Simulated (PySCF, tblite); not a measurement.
# C3H4BBrF radical: geometry, infrared bands and EPR parameters

Wanted: the infrared bands and EPR parameters of C3H4BBrF radical (`B[C]1[C@@H](Br)[C@H]1F`), by calculation.

Computed with tblite 0.8.0 and PySCF 2.14.0, with density-fitted response routines of our own, on a single molecule in the gas phase. Atoms are numbered from 0 throughout.

## 1. Starting geometry

10 atoms, charge 0, multiplicity 2; geometry from: force field or distance geometry start.

Bonds of the start (Å): B0–C1 1.61, C1–C2 1.54, C2–Br3 1.95, C2–C4 1.52, C4–F5 1.39, C4–C1 1.54, B0–H6 1.17, B0–H7 1.18, C2–H8 1.11, C4–H9 1.11.

## 2. Geometry optimisation with GFN2-xTB

The job: settings as JSON, then the geometry in Å.

```
{"job": {"kind": "relax", "xc": "GFN2-xTB", "basis": "xTB"}, "charge": 0, "multiplicity": 2}
B      1.089900    -0.405700    -1.238300
C     -0.152000     0.440900    -0.661800
C     -0.012400     0.641900     0.858300
Br    -0.809800     2.328700     1.427700
C     -1.000800    -0.381500     0.319800
F     -2.327600     0.023100     0.329200
H      1.286300    -1.513000    -0.899200
H      1.807700     0.102300    -2.023800
H      0.876100     0.215200     1.364300
H     -0.748500    -1.447200     0.501300
```

Command:

```
OMP_NUM_THREADS=1 python probes_run.py task.json out
```

One launch serves the whole session: the jobs run in the order shown.

The log of the run:

```text
step      E/eV     max force
  0    -499.30989    4.343
  1    -499.67541    2.682
  2    -499.91026    1.692
  3    -499.96786    0.831
  4    -500.03678    0.771
  5    -500.07299    0.754
  6    -500.12401    0.614
  7    -500.14719    0.523
  8    -500.17356    0.591
  9    -500.19915    0.667
 10    -500.23649    0.667
 11    -500.28454    0.717
 12    -500.34062    0.623
 13    -500.39345    0.628
 14    -500.44175    0.570
 15    -500.48488    0.543
 16    -500.51274    0.478
 17    -500.54441    0.500
 18    -500.56042    0.749
 19    -500.57621    0.515
 20    -500.58992    0.318
 21    -500.61204    0.410
 22    -500.61998    0.401
 23    -500.64174    0.388
 24    -500.65826    0.295
 25    -500.67171    0.273
 26    -500.68011    0.257
 27    -500.68717    0.204
 28    -500.69371    0.240
 29    -500.69949    0.221
 30    -500.70310    0.123
 31    -500.70465    0.096
 32    -500.70599    0.125
 33    -500.70701    0.096
 34    -500.70842    0.106
 35    -500.70991    0.119
 36    -500.71125    0.108
 37    -500.71213    0.075
 38    -500.71265    0.060
 39    -500.71306    0.057
 40    -500.71360    0.068
 41    -500.71435    0.108
 42    -500.71520    0.111
 43    -500.71579    0.066
 44    -500.71606    0.046
 45    -500.71621    0.037
 46    -500.71638    0.045
 47    -500.71654    0.039
 48    -500.71663    0.019
 49    -500.71667    0.016
 50    -500.71671    0.019
 51    -500.71677    0.032
 52    -500.71684    0.037
 53    -500.71692    0.027
 54    -500.71696    0.019
 55    -500.71699    0.018
 56    -500.71701    0.011
 57    -500.71702    0.008
```

Step by step: (not every step is listed)

| step | energy from step 0 (eV) | largest force (eV/Å) |
| --- | --- | --- |
| 0 | 0.0000 | 4.3433 |
| 1 | -0.3655 | 2.6815 |
| 2 | -0.6004 | 1.6917 |
| 3 | -0.6580 | 0.8310 |
| 4 | -0.7269 | 0.7706 |
| 5 | -0.7631 | 0.7541 |
| 6 | -0.8141 | 0.6140 |
| 7 | -0.8373 | 0.5234 |
| 8 | -0.8637 | 0.5914 |
| 12 | -1.0307 | 0.6234 |
| 16 | -1.2029 | 0.4781 |
| 20 | -1.2800 | 0.3176 |
| 24 | -1.3484 | 0.2949 |
| 28 | -1.3838 | 0.2400 |
| 32 | -1.3961 | 0.1245 |
| 36 | -1.4014 | 0.1082 |
| 40 | -1.4037 | 0.0677 |
| 44 | -1.4062 | 0.0462 |
| 48 | -1.4067 | 0.0191 |
| 52 | -1.4069 | 0.0369 |
| 53 | -1.4070 | 0.0266 |
| 54 | -1.4071 | 0.0193 |
| 55 | -1.4071 | 0.0184 |
| 56 | -1.4071 | 0.0110 |
| 57 | -1.4071 | 0.0077 |

Close pairs (by a distance rule), those that changed most:

| bond | before (Å) | after (Å) | change (Å) |
| --- | --- | --- | --- |
| B0–C1 | 1.610 | 1.473 | -0.137 |
| C1–C2 | 1.540 | 1.466 | -0.074 |
| C1–C4 | 1.536 | 1.467 | -0.070 |
| C2–H8 | 1.108 | 1.081 | -0.027 |
| C4–F5 | 1.387 | 1.363 | -0.024 |
| C4–H9 | 1.110 | 1.088 | -0.022 |
| C2–C4 | 1.521 | 1.502 | -0.020 |
| B0–H7 | 1.179 | 1.171 | -0.009 |

The end geometry stands in the next job.

## 3. Harmonic vibrations with GFN2-xTB

The job: settings as JSON, then the geometry in Å.

```
{"job": {"kind": "ir", "xc": "GFN2-xTB", "basis": "xTB"}, "charge": 0, "multiplicity": 2}
B      1.092955    -0.356049    -1.404176
C      0.285505    -0.228728    -0.179064
C     -0.024373     0.562348     1.015220
Br    -0.432275     2.452342     0.744267
C     -0.972749    -0.494124     0.526329
F     -2.156332    -0.148138    -0.055422
H      1.181328    -1.396903    -1.931517
H      1.672629     0.566336    -1.832473
H      0.479206     0.435178     1.963613
H     -1.117010    -1.387608     1.130695
```

The log of the run:

```text
mode    cm-1     km/mol
  1     104.1      4.66
  2     116.7      1.05
  3     152.5      1.39
  4     296.9      7.39
  5     375.4     17.30
  6     405.4     21.10
  7     497.9     14.69
  8     599.0     13.06
  9     727.5     23.58
 10     776.1      8.00
 11     784.7     69.99
 12     863.7      8.48
 13     932.9      8.91
 14     990.7     17.44
 15     994.6     18.58
 16    1108.8     10.61
 17    1139.2     31.05
 18    1164.6     29.92
 19    1244.1     24.46
 20    1501.0     18.12
 21    2609.1     41.51
 22    2636.9     58.07
 23    2972.1      7.31
 24    3034.3      4.23
```

The strongest bands and the atoms that carry them (share of the mass-weighted mode):

| cm⁻¹ | km/mol | atoms |
| --- | --- | --- |
| 405 | 21.1 | C2 26 %, C4 24 %, H7 12 %, H9 11 % |
| 728 | 23.6 | H7 31 %, H6 31 %, B0 21 % |
| 785 | 70.0 | H6 34 %, H7 23 %, B0 23 % |
| 1139 | 31.1 | H8 76 % |
| 1165 | 29.9 | H9 25 %, C4 18 %, C2 17 %, B0 12 % |
| 1244 | 24.5 | H9 64 %, C4 24 % |
| 2609 | 41.5 | H7 58 %, H6 37 % |
| 2637 | 58.1 | H6 55 %, H7 34 %, B0 11 % |

## 4. g tensor and hyperfine couplings: B3LYP/def2-TZVP-core+pcH-1

Same as in step 3 but for these lines:

```diff
@@ -1,2 +1,2 @@
-{"job": {"kind": "ir", "xc": "GFN2-xTB", "basis": "xTB"}, "charge": 0, "multiplicity": 2}
+{"job": {"kind": "epr", "basis": "pcH-1"}, "charge": 0, "multiplicity": 2}
 B      1.092955    -0.356049    -1.404176
```

Method: UKS B3LYP, def2-TZVP-core on Br, pcH-1 on B C F H, non-relativistic, mean-field spin-orbit, GIAO.

The log of the run:

```text
UKS, coarse grid
  cycle   1  E = -2815.43244619  |g| = 1.60e+00
  cycle   2  E = -2815.39053786  |g| = 7.65e-01
  cycle   3  E = -2815.43406571  |g| = 5.21e-01
  cycle   4  E = -2815.51137602  |g| = 1.00e-01
  cycle   5  E = -2815.51370608  |g| = 2.52e-02
  cycle   6  E = -2815.51397612  |g| = 8.85e-03
  cycle   7  E = -2815.51402384  |g| = 2.11e-03
  cycle   8  E = -2815.51403173  |g| = 1.22e-03
  cycle   9  E = -2815.51403177  |g| = 3.77e-04
UKS, final grid
  cycle   1  E = -2815.51402396  |g| = 2.31e-04
  cycle   2  E = -2815.51402399  |g| = 2.17e-04
  cycle   3  E = -2815.51402401  |g| = 6.71e-05
  cycle   4  E = -2815.51402402  |g| = 3.53e-05
  cycle   5  E = -2815.51402402  |g| = 1.36e-05
E = -2815.51402402 Eh   <S^2> = 0.7547 (exact 0.7500)
g shifts (ppm)      1          2          3
  rmc          -157       -157       -157
  gc             22         43         28
  oz_so       -2841       4100      30536
  total       -2962       3992      30419
hyperfine (MHz)  atom isotope    a_iso     a_fc   dipolar eigenvalues
    0   11B     -17.16     -17.16    -12.04     -4.43     16.47
    1   13C      52.83      52.52    -60.51    -58.67    119.18
    2   13C      -5.91      -6.10     -7.98      0.02      7.96
    3  79Br      60.01      37.30   -118.71   -101.30    220.01
    4   13C     -25.42     -25.63     -5.48     -2.83      8.31
    5   19F      61.35      61.63    -35.60    -26.93     62.53
    6    1H      39.72      39.74     -7.64     -3.10     10.73
    7    1H      35.00      35.01     -7.06     -3.54     10.60
    8    1H      43.36      43.37     -5.95     -2.82      8.77
    9    1H      89.43      89.38     -4.89     -0.98      5.87
```

Wall time 1.8 min (1 thread of Arm Neoverse V2, shared host); peak memory 1.1 GiB.

Principal g values 1.99936, 2.00631, 2.03274; g(iso) = 2.01280, against 2.00232 for a free electron.

Mean a(iso) over the nuclei that a row names, and the largest dipolar term of the row (other rows stand at the frozen geometry):

| nuclei | isotope | a(iso) (MHz) | a(iso) (G, at g = 2.0023) | largest dipolar term (MHz) |
| --- | --- | --- | --- | --- |
| H9 | 1H | 89.4 | 31.9 | 5.9 |
| F5 | 19F | 61.4 | 21.9 | 62.5 |
| Br3 | 79Br | 60.0 | 21.4 | 220.0 |
| C1 | 13C | 52.8 | 18.8 | 119.2 |
| H8 | 1H | 43.4 | 15.5 | 8.8 |
| H6, H7 | 1H | 37.4 | 13.3 | 10.7 |
| C4 | 13C | -25.4 | -9.1 | 8.3 |
| B0 | 11B | -17.2 | -6.1 | 16.5 |
| C2 | 13C | -5.9 | -2.1 | -8.0 |

Mulliken spin populations:

| atom | value (e) |
| --- | --- |
| B0 | 0.12 |
| C1 | 0.73 |
| C2 | -0.02 |
| Br3 | 0.11 |
| C4 | -0.04 |
| F5 | 0.01 |
| H6 | 0.01 |
| H7 | 0.01 |
| H8 | 0.02 |
| H9 | 0.04 |

In first order the couplings over 0.8 MHz of 1H, 19F, 79Br, 11B give 384 distinct lines over 178.5 G, if the averaged nuclei exchange fast; the same motion can average rows kept apart here too.

Orbitals, density, ELF and potential are computed afterwards from the orbital file.

ELF in a plane through or near 5 of the atoms.

Values, 10 rows by 14 columns:
```
0.00 0.00 0.00 0.00 0.00 0.00 0.00 0.00 0.01 0.01 0.00 0.00 0.00 0.00
0.00 0.00 0.00 0.00 0.00 0.00 0.02 0.30 0.59 0.59 0.31 0.04 0.00 0.00
0.00 0.00 0.00 0.13 0.11 0.00 0.06 0.64 0.86 0.88 0.78 0.33 0.01 0.00
0.00 0.00 0.50 1.00 1.00 0.27 0.01 0.21 0.62 0.64 0.69 0.33 0.02 0.00
0.00 0.00 0.22 0.97 0.98 0.50 0.59 0.80 0.26 0.50 0.06 0.01 0.00 0.00
0.00 0.01 0.40 0.92 0.37 0.65 0.28 0.70 0.69 0.73 0.11 0.00 0.00 0.00
0.00 0.03 0.96 1.00 0.99 0.19 0.46 0.81 0.27 0.64 0.05 0.00 0.00 0.00
0.00 0.00 0.18 0.88 0.60 0.01 0.02 0.16 0.72 0.58 0.06 0.00 0.00 0.00
0.00 0.00 0.00 0.00 0.00 0.00 0.00 0.00 0.03 0.02 0.00 0.00 0.00 0.00
0.00 0.00 0.00 0.00 0.00 0.00 0.00 0.00 0.00 0.00 0.00 0.00 0.00 0.00
```
The map spans 10.2 Å across and 9.3 Å up, centred on the molecule. Atoms in the plane (x, y in Å): B0 (-1.8, 0.0), C1 (-0.4, -0.1), C4 (0.9, -0.8), H6 (-2.5, -0.9), H7 (-2.3, 1.1).

log10 of the density (e/Å³) in the same plane.

Ten even steps from '0' (-4.0) to '9' (1.2):
```
0000000000000011111110000000
0000000000001222333222100000
0000000000012334444433210000
0000001111123445565544321000
0000122222223456676655321000
0001234444334556777765432000
0012345565444556777665432000
0013356777655667776654321000
0113456777667777876644321000
0123456789778877876543210000
0123457788788888876543200000
0123467877677788986543200000
0123457776556678876543200000
0012345554444566776543100000
0012233433333445565432100000
0000112222112233443321000000
0000000110000112222110000000
0000000000000001110000000000
0000000000000000000000000000
0000000000000000000000000000
```
The map spans 10.2 Å across and 9.3 Å up, centred on the molecule. Atoms in the plane (x, y in Å): B0 (-1.8, 0.0), C1 (-0.4, -0.1), C4 (0.9, -0.8), H6 (-2.5, -0.9), H7 (-2.3, 1.1).

On the surface of density 0.002 e/bohr³ the electrostatic potential runs from -0.87 V near F5 to 1.54 V near H8.

The spin density lies nearest to C1 55 %; B0 12 %; Br3 12 %.

## 5. Summary of results

```
                                                                  quantity                value
                                 strongest single infrared mode (GFN2-xTB)  785 cm⁻¹, 70 km/mol
                                              zero-point energy (GFN2-xTB)        37.2 kcal/mol
                                                            g(iso) (B3LYP)              2.01280
                                                                      ⟨S²⟩   0.755 (exact 0.75)
                                        largest a(iso) (averaged by class)   1H on H9, 89.4 MHz
potential on the surface of density 0.002 e/bohr³, 1st and 99th percentile   -0.87 V and 1.54 V
```

The optimisation took 57 steps and gained 1.407 eV; among the close pairs (by a distance rule), B0–C1 changed most, from 1.610 to 1.473 Å. All 24 modes are real, so the xTB geometry is a minimum. The strongest single mode, at 785 cm⁻¹, has its largest shares on H6, H7 and B0 (the list is cut at 3 atoms). Unscaled tight-binding wavenumbers are off by several per cent, some by more. Its intensities can rank the bands wrongly. C1 carries the largest spin population, 0.73 e. The isotropic g lies 10.5 ppt above the free-electron value. The hyperfine terms hold no scalar relativity, which the heavier nuclei need. The conformer search found further structures of the same energy, which may be mirror or relabelled copies of this one.
